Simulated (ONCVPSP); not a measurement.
**An ONCV potential for Ni, from input to tests**

Aim: build the potential from the settings below, then test how well it stands in for the atom: other configurations, scattering, ghost states and the plane-wave cutoff that it needs.

Method: ONCVPSP 4.0.1.1 (patched build), PBE, scalar-relativistic.

### Step 1. The atom and the settings

The settings as typed:

- element: nickel (Ni, Z = 28)
- type: optimised norm-conserving Vanderbilt (ONCV)
- frozen core: [Ne]
- valence charge: 18
- reference configuration: 3s2 3p6 3d8 4s2
- partial waves: 3s+4s: rc 1.10 bohr, ncon 4, nbas 8, qcut 8.3 1/bohr, 2 projectors; 3p: rc 1.00 bohr, ncon 3, nbas 6, qcut 13.1 1/bohr, 3 projectors, debl 2.3 Ha; 3d: rc 0.90 bohr, ncon 5, nbas 10, qcut 20.5 1/bohr, 2 projectors, debl 2.7 Ha
- local potential: polynomial inside 0.60 bohr (lpopt 5, dvloc0 6 Ha)
- core correction: Teter function, fcfact 2.25, rcfact 1.05

The nodes and maxima of the atom's own shells, from an earlier all-electron run, set the scale for the radii.

All-electron outer shells of the reference configuration (PBE, scalar-relativistic, ld1.x):

```tsv
shell	level (eV)	outermost node (bohr)	outermost maximum (bohr)
2p	-844.68	–	0.16
3s	-111.06	0.30	0.64
3p	-71.39	0.27	0.65
3d	-8.87	–	0.63
4s	-5.64	0.92	2.24
4p	-1.22	1.00	3.17
```

### Step 2. Generating the potential

The input, Ni.dat:

```
# ATOM AND REFERENCE CONFIGURATION
# atsym  z   nc   nv     iexc    psfile
  Ni 28.00    3    4        4      upf
#
#   n    l    f
    1    0    2.00
    2    0    2.00
    2    1    6.00
    3    0    2.00
    3    1    6.00
    3    2    8.00
    4    0    2.00
#
# PSEUDOPOTENTIAL AND OPTIMIZATION
# lmax
    2
#
#   l,   rc,      ep,       ncon, nbas, qcut
    0    1.10    0.00    4    8    8.30
    1    1.00    0.00    3    6   13.10
    2    0.90    0.00    5   10   20.50
#
# LOCAL POTENTIAL
# lloc, lpopt,  rc(5),   dvloc0
    4    5    0.60    6.00
#
# VANDERBILT-KLEINMAN-BYLANDER PROJECTORs
# l, nproj, debl
    0    2    2.20
    1    3    2.30
    2    2    2.70
#
# MODEL CORE CHARGE
# icmod, fcfact, rcfact
    3    2.25    1.05
#
# LOG DERIVATIVE ANALYSIS
# epsh1, epsh2, depsh
   -6.00    5.00    0.04
#
# OUTPUT GRID
# rlmax, drl
    6.00    0.01
#
# TEST CONFIGURATIONS
# ncnf
    4
# nvcnf
#   n    l    f
    4
    3    0    2.00
    3    1    6.00
    3    2    8.00
    4    0    1.00
#
    4
    3    0    2.00
    3    1    6.00
    3    2    8.00
    4    0    0.00
#
    4
    3    0    2.00
    3    1    6.00
    3    2    7.00
    4    0    0.00
#
    4
    3    0    2.00
    3    1    6.00
    3    2    6.00
    4    0    0.00
#
```

Launch:

```bash
oncvpsp.x < Ni.dat > Ni.out
```

The output, Ni.out (without the consistency checks and plot data):

```text
ONCVPSP  (Optimized Norm-Conservinng Vanderbilt PSeudopotential)
scalar-relativistic version 4.0.1.1, modified

#   n    l    f        energy (Ha)
    1    0    2.00    -3.0179302E+02
    2    0    2.00    -3.6081658E+01
    2    1    6.00    -3.1041524E+01
    3    0    2.00    -4.0813551E+00
    3    1    6.00    -2.6234603E+00
    3    2    8.00    -3.2611809E-01
    4    0    2.00    -2.0737762E-01

Reference configufation results
  iterations    31
  all-electron total energy (Ha)   -1.52053716D+03

Begin loop to  construct optimized pseudo wave functions
and semi-local pseudopoentials for all angular momenta

Calculating optimized projector #   1

 for l=   0

    Fraction of norm inside rc  0.897007
    Optimizing pswf for qcut=   8.32 a_B^-1,  ecut=  34.60 Ha
    Residual kinetic energy error=  6.54D-04 Ha

    Energy error per electron        Cutoff
         Ha          eV             Ha
         0.01000     0.27211       22.63
         0.00100     0.02721       32.60
         0.00010     0.00272      127.59
         0.00001     0.00027      157.06

Calculating optimized projector #   2

 for l=   0

    Fraction of norm inside rc  0.029163
    Optimizing pswf for qcut=   8.32 a_B^-1,  ecut=  34.60 Ha
    Residual kinetic energy error=  1.82D-04 Ha

    Energy error per electron        Cutoff
         Ha          eV             Ha
         0.01000     0.27211        8.76
         0.00100     0.02721       27.12
         0.00010     0.00272       38.22
         0.00001     0.00027      107.73

WARNING wellstate: negative energy specified for n= 4 l=  1
WARNING scattering state with energy  0.25000000
WARNING will be used for the first projector

   Wellstate for l =  1  n =  4
     eigenvalue =   0.2500
     asymptotic potential =   0.7500
     half-point radius =  3.1983

   Wellstate for l =  1  n =  5
     eigenvalue =   2.5500
     asymptotic potential =   3.0500
     half-point radius =  2.6131

Calculating optimized projector #   1

 for l=   1

    Fraction of norm inside rc  0.788064
    Optimizing pswf for qcut=  13.08 a_B^-1,  ecut=  85.58 Ha
    Residual kinetic energy error=  8.12D-07 Ha

    Energy error per electron        Cutoff
         Ha          eV             Ha
         0.01000     0.27211       32.08
         0.00100     0.02721       40.20
         0.00010     0.00272       46.74
         0.00001     0.00027       63.22

Calculating optimized projector #   2

 for l=   1

    Fraction of norm inside rc  0.041881
    Optimizing pswf for qcut=  13.08 a_B^-1,  ecut=  85.58 Ha
    Residual kinetic energy error=  1.32D-07 Ha

    Energy error per electron        Cutoff
         Ha          eV             Ha
         0.01000     0.27211       24.13
         0.00100     0.02721       33.52
         0.00010     0.00272       41.28
         0.00001     0.00027       48.80

Calculating optimized projector #   3

 for l=   1

    Fraction of norm inside rc  0.042851
    Optimizing pswf for qcut=  13.08 a_B^-1,  ecut=  85.58 Ha
    Residual kinetic energy error=  4.61D-07 Ha

    Energy error per electron        Cutoff
         Ha          eV             Ha
         0.01000     0.27211       26.95
         0.00100     0.02721       35.98
         0.00010     0.00272       43.36
         0.00001     0.00027       66.69

   Wellstate for l =  2  n =  5
     eigenvalue =   2.3739
     asymptotic potential =   2.8739
     half-point radius =  3.1964

Calculating optimized projector #   1

 for l=   2

    Fraction of norm inside rc  0.532988
    Optimizing pswf for qcut=  20.50 a_B^-1,  ecut= 210.11 Ha
    Residual kinetic energy error=  5.88D-07 Ha

    Energy error per electron        Cutoff
         Ha          eV             Ha
         0.01000     0.27211      112.56
         0.00100     0.02721      138.57
         0.00010     0.00272      160.99
         0.00001     0.00027      179.24

Calculating optimized projector #   2

 for l=   2

    Fraction of norm inside rc  0.056300
    Optimizing pswf for qcut=  20.50 a_B^-1,  ecut= 210.11 Ha
    Residual kinetic energy error=  3.83D-08 Ha

    Energy error per electron        Cutoff
         Ha          eV             Ha
         0.01000     0.27211       96.16
         0.00100     0.02721      127.64
         0.00010     0.00272      153.66
         0.00001     0.00027      174.47

Construct Vanderbilt / Kleinmman-Bylander projectors

B matrix Hermiticity error, ll=   0
   1   2    4.2452E-04

  Orthonormal projector coefficients  2.1815E+01  3.6104E+00

B matrix Hermiticity error, ll=   1
   1   2    3.5611E-04
   1   3   -7.1393E-04
   2   3    1.0025E-04

  Orthonormal projector coefficients  1.4839E+01  3.5829E+00  4.1281E-01

B matrix Hermiticity error, ll=   2
   1   2   -3.0368E-04

  Orthonormal projector coefficients -1.8046E+01 -3.9817E+00

Model core correction analysis
  based on d2Exc/dn_idn_j

d2excae - all-electron derivatives

   -4.366262D-02   -4.047965D-02   -2.932659D-02   -1.880464D-03
   -4.047985D-02   -3.883720D-02   -2.894607D-02   -2.235711D-03
   -2.932700D-02   -2.894630D-02   -2.657990D-02   -6.554948D-03
   -1.880311D-03   -2.235406D-03   -6.553522D-03   -3.205955D-02

d2excps - pseudofunction derivatives with no core correction

   -4.843196D-02   -4.098674D-02   -3.243509D-02   -2.305590D-03
   -4.098739D-02   -3.973944D-02   -3.196904D-02   -2.263263D-03
   -3.243610D-02   -3.196923D-02   -2.858320D-02   -6.701790D-03
   -2.305226D-03   -2.262954D-03   -6.700366D-03   -3.208955D-02

rms 2nd derivative error    2.032566E-03

rmatch, rhocmatch    0.3603   75.4124

Teter function model core charge with specified parameters

d2excps - pseudofunction derivatives with core correction

   -4.280363D-02   -4.013401D-02   -3.208923D-02   -1.929019D-03
   -4.013403D-02   -3.945589D-02   -3.175772D-02   -2.207090D-03
   -3.208944D-02   -3.175790D-02   -2.838846D-02   -6.680175D-03
   -1.928858D-03   -2.206782D-03   -6.678753D-03   -3.206438D-02

rms 2nd derivative error    1.494617E-03

Pseudoatom total energy -170.225327

Diagnostic tests using Vanderbilt-Kleinman-Bylander pseudopotentials
  1 or more projectors used as specified by nproj input data

   l    rcore       rmatch      e in        delta e   norm test  slope test

   0   1.1027788   1.1362616  -4.0813551  -0.0000018   1.0002105   1.0002097
   0   1.1027788   1.1362616  -0.2073776   0.0000085   1.0000740   1.0000636

   1   1.0021223   1.0325489  -2.6234603  -0.0000188   1.0001955   1.0002329
   1   1.0021223   1.0325489   0.2500000   0.0000374   1.0004376   1.0004376
   1   1.0021223   1.0325489   2.5500000   0.0001402   1.0005383   1.0005383

   2   0.9052219   0.9327064  -0.3261181  -0.0000041   1.0001346   1.0001130
   2   0.9052219   0.9327064   2.3738819  -0.0000545   1.0004339   1.0004339

 Testing for bound ghosts
   n   l    E NL Schr. Eq   E Basis Diag.   E Cutoff

   1   0       -4.081357       -4.081332    216.66
   2   0       -0.207369        0.079355    216.66

   2   1       -2.623479       -2.623034    221.78

   3   2       -0.326122       -0.291116    675.70

 Testing for highly-localized positive-energy ghosts
       l    <radius>/rc     E Basis Diag.   E Cutoff

       0        0.876734       13.922973    216.66  WARNING - GHOST(+)

Test configuration 0

   n   l     f        eae           eps        diff
   1   0  2.0000 -301.79302479
   2   0  2.0000  -36.08165790
   2   1  6.0000  -31.04152425
   3   0  2.0000   -4.08135507   -4.08135682   -1.76D-06
   3   1  6.0000   -2.62346029   -2.62347911   -1.88D-05
   3   2  8.0000   -0.32611809   -0.32612218   -4.08D-06
   4   0  2.0000   -0.20737762   -0.20736911    8.51D-06

    Total energies and differences
      AE_ref= -1.52053716D+03  AE_tst= -1.52053716D+03  dif=  0.00D+00
      PS_ref= -1.70225327D+02  PS_tst= -1.70225327D+02  dif= -3.41D-13
      PSP excitation error=  3.41D-13

Test configuration 1

   n   l     f        eae           eps        diff
   1   0  2.0000 -302.12970706
   2   0  2.0000  -36.41105929
   2   1  6.0000  -31.37153017
   3   0  2.0000   -4.41610021   -4.41587775    2.22D-04
   3   1  6.0000   -2.95872329   -2.95858656    1.37D-04
   3   2  8.0000   -0.65871516   -0.65878460   -6.94D-05
   4   0  1.0000   -0.48450941   -0.48446789    4.15D-05

    Total energies and differences
      AE_ref= -1.52053716D+03  AE_tst= -1.52019455D+03  dif=  3.43D-01
      PS_ref= -1.70225327D+02  PS_tst= -1.69882703D+02  dif=  3.43D-01
      PSP excitation error= -1.34D-05

Test configuration 2

   n   l     f        eae           eps        diff
   1   0  2.0000 -302.52322818
   2   0  2.0000  -36.79354193
   2   1  6.0000  -31.75492161
   3   0  2.0000   -4.80484065   -4.80438185    4.59D-04
   3   1  6.0000   -3.34774717   -3.34740195    3.45D-04
   3   2  8.0000   -1.04241554   -1.04260029   -1.85D-04

    Total energies and differences
      AE_ref= -1.52053716D+03  AE_tst= -1.51955692D+03  dif=  9.80D-01
      PS_ref= -1.70225327D+02  PS_tst= -1.69245080D+02  dif=  9.80D-01
      PSP excitation error= -5.04D-06

Test configuration 3

   n   l     f        eae           eps        diff
   1   0  2.0000 -303.27509033
   2   0  2.0000  -37.56643301
   2   1  6.0000  -32.52586860
   3   0  2.0000   -5.53382286   -5.53550895   -1.69D-03
   3   1  6.0000   -4.06840434   -4.06881330   -4.09D-04
   3   2  7.0000   -1.72953876   -1.72962346   -8.47D-05

    Total energies and differences
      AE_ref= -1.52053716D+03  AE_tst= -1.51818005D+03  dif=  2.36D+00
      PS_ref= -1.70225327D+02  PS_tst= -1.67867958D+02  dif=  2.36D+00
      PSP excitation error= -2.55D-04

Test configuration 4

   n   l     f        eae           eps        diff
   1   0  2.0000 -304.15207344
   2   0  2.0000  -38.47095693
   2   1  6.0000  -33.42827183
   3   0  2.0000   -6.36070931   -6.36599344   -5.28D-03
   3   1  6.0000   -4.88499776   -4.88604648   -1.05D-03
   3   2  6.0000   -2.51637760   -2.51564457    7.33D-04

    Total energies and differences
      AE_ref= -1.52053716D+03  AE_tst= -1.51606490D+03  dif=  4.47D+00
      PS_ref= -1.70225327D+02  PS_tst= -1.65752921D+02  dif=  4.47D+00
      PSP excitation error= -1.43D-04
```

Wall time 4 s (1 thread of AMD EPYC 9R45, shared host).

The projector energies used in the p channel were -2.623, 0.250, 2.550 Ha; the program set a typed value aside.

All-electron and pseudo partial waves u(r) = r·R(r), from the program's wave files:

```
r (bohr)    3s AE   3s PS   3d AE   3d PS
   0.055   0.1878  0.1466  0.0230  0.0070
   0.110  -0.4457  0.2912  0.1159  0.0511
   0.165  -0.6925  0.4321  0.2591  0.1530
   0.220  -0.5429  0.5679  0.4186  0.3087
   0.275  -0.1865  0.6970  0.5700  0.4926
   0.330   0.2230  0.8170  0.7002  0.6712
   0.385   0.5963  0.9248  0.8042  0.8169
   0.440   0.8932  1.0170  0.8820  0.9168
   0.495   1.1028  1.0902  0.9352  0.9725
   0.550   1.2303  1.1421  0.9667  0.9947
   0.605   1.2901  1.1722  0.9805  0.9966
   0.660   1.2963  1.1807  0.9801  0.9871
   0.715   1.2636  1.1686  0.9688  0.9709
   0.770   1.2040  1.1369  0.9496  0.9498
   0.825   1.1274  1.0870  0.9245  0.9244
   0.880   1.0414  1.0216  0.8954  0.8953
   0.935   0.9517  0.9443  0.8639  0.8637
   0.990   0.8621  0.8602  0.8308  0.8307
   1.045   0.7752  0.7750  0.7970  0.7969
   1.100   0.6931  0.6929  0.7632  0.7631
   1.155   0.6165  0.6164  0.7297  0.7296
   1.210   0.5461  0.5459  0.6968  0.6967
   1.265   0.4819  0.4818  0.6648  0.6647
   1.320   0.4241  0.4240  0.6339  0.6338
   1.375   0.3721  0.3720  0.6040  0.6039
   1.430   0.3258  0.3257  0.5754  0.5753
```

Densities times 4π (e/bohr³); a dash where the program caps the true core:

```
r (bohr)  pseudo valence  true core  model core
   0.055           16.49          –       158.6
   0.165           30.98          –       91.92
   0.275            59.8      294.3       28.92
   0.385           75.89      50.18       4.077
   0.495           69.14      7.684      0.1265
   0.605           52.77      1.136    0.002733
   0.715           36.79     0.1644    0.000427
   0.825           24.15    0.02383   0.0001606
   0.935           15.21    0.00346   1.973e-06
   1.045           9.442  0.0005051   1.459e-05
   1.155           5.919  7.524e-05           0
   1.265           3.796   1.12e-05           0
   1.375           2.514   1.73e-06           0
```

### Step 3. The configuration tests of the same run

Energies count from the reference configuration 3s2 3p6 3d8 4s2; the error is all-electron less pseudo.

```csv
valence configuration,charge,ΔE all-electron (eV),error AE − PS (meV)
3s2 3p6 3d8 4s1,+1,9.323,-0.4
3s2 3p6 3d8 4s0,+2,26.674,-0.1
3s2 3p6 3d7 4s0,+3,64.140,-6.9
3s2 3p6 3d6 4s0,+4,121.696,-3.9
```

### Step 4. Scattering by logarithmic derivatives

Taken from the files of the generation run. The phase is arctan(r·R′/R) of the radial function R, unwrapped, with energies in Ha. A pole is an energy at which the radial function vanishes at the test radius. The pseudo phase is shifted by a multiple of π to meet the all-electron one at the reference energy. Levels narrower than the energy grid can be missing from the poles. The last column is the largest difference on the grid between −0.5 and +0.5 Ha.

```tsv
channel	radius (bohr)	reference (Ha)	poles AE	poles PS	window around the reference with phases within 0.05 rad (Ha)	largest difference near zero (rad)
s	1.12	-0.21	-2.71	-2.71	the whole range	0.000
p	1.01	-2.62	-0.18	-0.18	the whole range	0.000
d	0.92	-0.33	2.92	2.92	the whole range	0.000
```

Phases (rad) along the scan:

```
E (Ha)    s AE    s PS    p AE    p PS
 -5.96   0.460   0.460   0.770   0.770
 -5.40  -0.161  -0.161   0.562   0.562
 -4.84  -0.828  -0.828   0.231   0.231
 -4.28  -1.200  -1.200  -0.231  -0.231
 -3.72  -1.392  -1.392  -0.685  -0.685
 -3.16  -1.506  -1.506  -1.004  -1.004
 -2.60  -1.585  -1.585  -1.206  -1.206
 -2.04  -1.645  -1.645  -1.338  -1.338
 -1.48  -1.696  -1.697  -1.430  -1.430
 -0.92  -1.744  -1.744  -1.500  -1.500
 -0.36  -1.790  -1.790  -1.555  -1.555
  0.20  -1.840  -1.840  -1.602  -1.602
  0.76  -1.896  -1.896  -1.644  -1.644
  1.32  -1.962  -1.962  -1.683  -1.683
  1.88  -2.047  -2.047  -1.720  -1.720
  2.44  -2.160  -2.161  -1.759  -1.759
  3.00  -2.320  -2.323  -1.801  -1.801
  3.56  -2.554  -2.561  -1.847  -1.847
  4.12  -2.889  -2.904  -1.901  -1.901
  4.68  -3.295  -3.319  -1.965  -1.965
```

### Step 5. Plane-wave cutoff and ghosts

From the same output: the cutoffs (Ha) at which the residual kinetic energy of the hardest occupied pseudo-wave falls to 1 and 0.1 mHa per electron are 139 Ha and 161 Ha.

The program's own ghost test: no bound ghost flagged; GHOST(+) flagged for s at 378.9 eV.

Cutoff (Ha) at which the first wave of each channel reaches a given error (Ha per electron):

```
  error      s     p      d
1.0e-02   22.6  32.1  112.6
3.2e-03   28.3  36.3  126.4
1.0e-03   32.6  40.2  138.6
3.2e-04   55.9  43.6  150.5
1.0e-04  127.6  46.7  161.0
3.2e-05  144.0  49.8  170.5
1.0e-05  157.1  63.2  179.2
```

### Step 6. What came out

| quantity | value |
| --- | --- |
| cutoffs for 1 and 0.1 mHa per electron, occupied waves | 139 Ha and 161 Ha |
| bound ghosts | none found |
| GHOST(+) flags | s at 379 eV |
| largest test error (AE − PS) | -6.9 meV, for 3s2 3p6 3d7 4s0 |
| largest phase difference near zero energy, channels read | 0.000 rad |
| rms error of d²Exc/dn², without and with the model core | 2.03 and 1.49 mHa |
| projector energies reset by the program | p: -2.623, 0.250, 2.550 Ha |

By total energies transferability is good: the largest error is 6.9 meV on 64.1 eV, for 3s2 3p6 3d7 4s0. The potential is very hard: the looser tolerance needs 139 Ha. At the looser tolerance the 3d wave is the slowest; 3p needs 40 Ha. It is free of bound ghosts as far as tested. Near zero energy the phases of the channels with partial waves agree within 0.001 rad. The program also flags highly localised states, GHOST(+) (s). All of this concerns the isolated atom, not yet a solid.
